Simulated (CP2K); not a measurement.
**GeHCl3 (SMILES [Cl][GeH]([Cl])[Cl]) at PM3**

What is the energy change on altering one bond length of GeHCl3 at PM3? 

The results are computed with CP2K 2026.2.

7 further runs of the same task are left out: 7 that didn't finish. Runs told in other sessions of the task aren't counted.

### Step 1. The molecule

GeHCl3 has 5 atoms, charge 0, and is taken as a singlet. SMILES: `[Cl][GeH]([Cl])[Cl]`. Geometry: relaxed at PBE0-D4/def2-TZVP.

Bond lengths: Cl1–Ge2 2.126 Å, Ge2–Cl3 2.126 Å, Ge2–Cl4 2.126 Å, Ge2–H5 1.525 Å. Angles: Cl1–Ge2–Cl3 108.5°, Cl1–Ge2–Cl4 108.5°, Cl3–Ge2–Cl4 108.5°, Cl1–Ge2–H5 110.4°, Cl3–Ge2–H5 110.5°, Cl4–Ge2–H5 110.5°.

### Step 2. A single-point energy at PM3

Input file job.inp:

```
&GLOBAL
  PROJECT_NAME job
  RUN_TYPE ENERGY
  PRINT_LEVEL MEDIUM
&END GLOBAL

&FORCE_EVAL
  METHOD QS
  &DFT
    &QS
      METHOD PM3
      EPS_DEFAULT 1.0E-10
      &SE
        &COULOMB
          CUTOFF [angstrom] 50
          RC_RANGE [angstrom] 0
        &END COULOMB
        &EXCHANGE
          CUTOFF [angstrom] 50
          RC_RANGE [angstrom] 0
        &END EXCHANGE
      &END SE
    &END QS
    &POISSON
      PERIODIC NONE
      POISSON_SOLVER ANALYTIC
    &END POISSON
    &SCF
      SCF_GUESS ATOMIC
      EPS_SCF 1.0E-07
      MAX_SCF 80
      &DIAGONALIZATION
        ALGORITHM STANDARD
      &END DIAGONALIZATION
      &MIXING
        METHOD DIRECT_P_MIXING
        ALPHA 0.4
      &END MIXING
    &END SCF
    &PRINT
      &MOMENTS
        PERIODIC F
        REFERENCE COM
        MAX_MOMENT 1
      &END MOMENTS
      &MO ON
        ENERGIES T
        OCCUPATION_NUMBERS T
        NDIGITS 6
        &EACH
          QS_SCF 0
        &END EACH
        ADD_LAST NUMERIC
      &END MO
      &HIRSHFELD OFF
      &END HIRSHFELD
    &END PRINT
  &END DFT
  &SUBSYS
    &CELL
      ABC 14.3 15 15.4
      PERIODIC NONE
    &END CELL
    &COORD
      UNIT bohr
      Cl    -2.2255305    -0.0241885     3.2138572
      Ge     0.1935080     0.1712092     0.0117163
      Cl     2.1125248    -3.3402799    -0.3501663
      Cl    -2.0694391     0.7286784    -3.2612893
      H      2.0836120     2.3256859     0.3080254
    &END COORD
    &TOPOLOGY
      &CENTER_COORDINATES
      &END CENTER_COORDINATES
    &END TOPOLOGY
  &END SUBSYS
&END FORCE_EVAL
```

Started as:

```
$ OMP_NUM_THREADS=1 cp2k.psmp job.inp > job.out
```

Output:

```text
CP2K| version string:                                       CP2K version 2026.2
[...]
 GLOBAL| Method name                                                        CP2K
[...]
 GLOBAL| Run type                                                         ENERGY
[...]
                             - Atoms:                                          5
[...]
                             - Spherical basis functions:                     17
[...]
 Number of electrons:                                                         26
[...]
     1 P_Mix/Diag. 0.40E+00    0.0     0.65455093       -35.9518851837 -3.60E+01
[...]
    30 DIIS/Diag.  0.78E-07    0.0     0.00000008       -38.8189512113 -2.13E-14
  *** SCF run converged in    30 steps ***
  Core-core repulsion energy [eV]:                           1158.89042659760366
  Core Hamiltonian energy [eV]:                             -1590.62541799023370
  Two-electron integral energy [eV]:                        -1249.16478185222581
  Electronic energy [eV]:                                   -2215.20780891634649
  Total energy [eV]:                                        -1056.31738231874306
  Atomic reference energy [eV]:                              1052.58558484889500
  Heat of formation [kcal/mol]:                               -86.05730087069283
[...]
 SE_DIPOLE| Moment [Debye]         -1.31555231      -1.49955802      -0.20594830
 SE_DIPOLE| Derivative [a.u.]       0.00000000       0.00000000       0.00000000
 ENERGY| Total FORCE_EVAL ( QS ) energy [hartree]            -38.818951211267944
[...]
```

It took 1 s on 1 thread of Intel Xeon 6975P-C (Granite Rapids), shared host; peak memory 0.19 GiB.

### Step 3. The distorted shape, same level

Input file calc.inp:

```
&GLOBAL
  PROJECT calc
  RUN_TYPE ENERGY
  PRINT_LEVEL MEDIUM
&END GLOBAL
&FORCE_EVAL
  METHOD Quickstep
  &DFT
    &QS
      METHOD PM3
      EPS_DEFAULT 1.0E-10
      &SE
        &COULOMB
          CUTOFF [angstrom] 50
          RC_RANGE [angstrom] 0
        &END COULOMB
        &EXCHANGE
          CUTOFF [angstrom] 50
          RC_RANGE [angstrom] 0
        &END EXCHANGE
      &END SE
    &END QS
    &POISSON
      PERIODIC NONE
      POISSON_SOLVER ANALYTIC
    &END POISSON
    &SCF
      SCF_GUESS ATOMIC
      EPS_SCF 1.0E-07
      MAX_SCF 40
      &OT
        MINIMIZER CG
        PRECONDITIONER FULL_SINGLE_INVERSE
      &END OT
      &OUTER_SCF
        EPS_SCF 1.0E-07
        MAX_SCF 10
      &END OUTER_SCF
    &END SCF
    &PRINT
      &MOMENTS
        PERIODIC F
        REFERENCE COM
        MAX_MOMENT 1
      &END MOMENTS
      &MO_CUBES
        NLUMO 3
        NHOMO -1
        WRITE_CUBE F
      &END MO_CUBES
      &HIRSHFELD OFF
      &END HIRSHFELD
    &END PRINT
  &END DFT
  &SUBSYS
    &CELL
      ABC 15.5 17.2 15.4
      PERIODIC NONE
    &END CELL
    &COORD
      UNIT bohr
      Cl    -4.5283621     4.1896173     3.6481182
      Ge    -2.1093236     4.3850150     0.4459773
      Cl     2.1125248    -3.3402799    -0.3501663
      Cl    -4.3722707     4.9424842    -2.8270284
      H     -0.2192196     6.5394917     0.7422863
    &END COORD
    &TOPOLOGY
      &CENTER_COORDINATES
      &END CENTER_COORDINATES
    &END TOPOLOGY
  &END SUBSYS
&END FORCE_EVAL
```

Started as:

```
$ OMP_NUM_THREADS=1 cp2k.psmp -i calc.inp -o calc.out
```

Output:

```text
CP2K| version string:                                       CP2K version 2026.2
[...]
 GLOBAL| Method name                                                        CP2K
[...]
 GLOBAL| Run type                                                         ENERGY
[...]
                             - Atoms:                                          5
[...]
                             - Spherical basis functions:                     17
[...]
 Number of electrons:                                                         26
[...]
     1 OT CG       0.80E-01    0.0     0.50772637       -35.2807335037 -3.53E+01
[...]
    22 OT CG       0.59E-01    0.0     0.00000009       -38.6249128890 -7.11E-14
  *** SCF run converged in    22 steps ***
  Core-core repulsion energy [eV]:                            925.93135338120214
  Core Hamiltonian energy [eV]:                             -1583.89741779812744
  Two-electron integral energy [eV]:                         -786.14253326448875
  Electronic energy [eV]:                                   -1976.96868443037170
  Total energy [eV]:                                        -1051.03733104916978
  Atomic reference energy [eV]:                              1052.58558484889500
  Heat of formation [kcal/mol]:                                35.70358363327151
[...]
 SE_DIPOLE| Moment [Debye]          1.83525102      -5.61132954      -0.60798079
 SE_DIPOLE| Derivative [a.u.]       0.00000000       0.00000000       0.00000000
 *** WARNING in qs_scf_post_se.F:140 :: Printing of MO cube files not ***
 *** implemented for Semi-Empirical method.                           ***
 ENERGY| Total FORCE_EVAL ( QS ) energy [hartree]            -38.624912889019917
[...]
```

Run time: 1.9 s. Hardware: 1 thread of Intel Xeon 6975P-C (Granite Rapids), shared host; peak memory 0.19 GiB.

### Step 4. Outcome

At PM3:

| quantity | value |
| --- | --- |
| first shape: total energy | -38.81895 Eh |
| first shape: dipole moment | 2.01 D |
| first shape: HOMO energy | -10.89 eV |
| first shape: heat of formation | -86.1 kcal/mol |
| distorted shape: total energy | -38.62491 Eh |
| distorted shape: dipole moment | 5.94 D |
| distorted shape: heat of formation | 35.7 kcal/mol |
| energy change with the Ge2–Cl3 bond stretched from 2.126 to 4.678 Å | 5.280 eV |

In words: One bond (distorted shape) is far stretched, which a spin-restricted single reference describes badly. With the Ge2–Cl3 bond stretched from 2.126 to 4.678 Å the energy rises by 5.28 eV (509 kJ/mol). The first shape isn't relaxed at this level, so the change isn't measured from a minimum. A restricted reference can't describe the breaking bond well at this length.
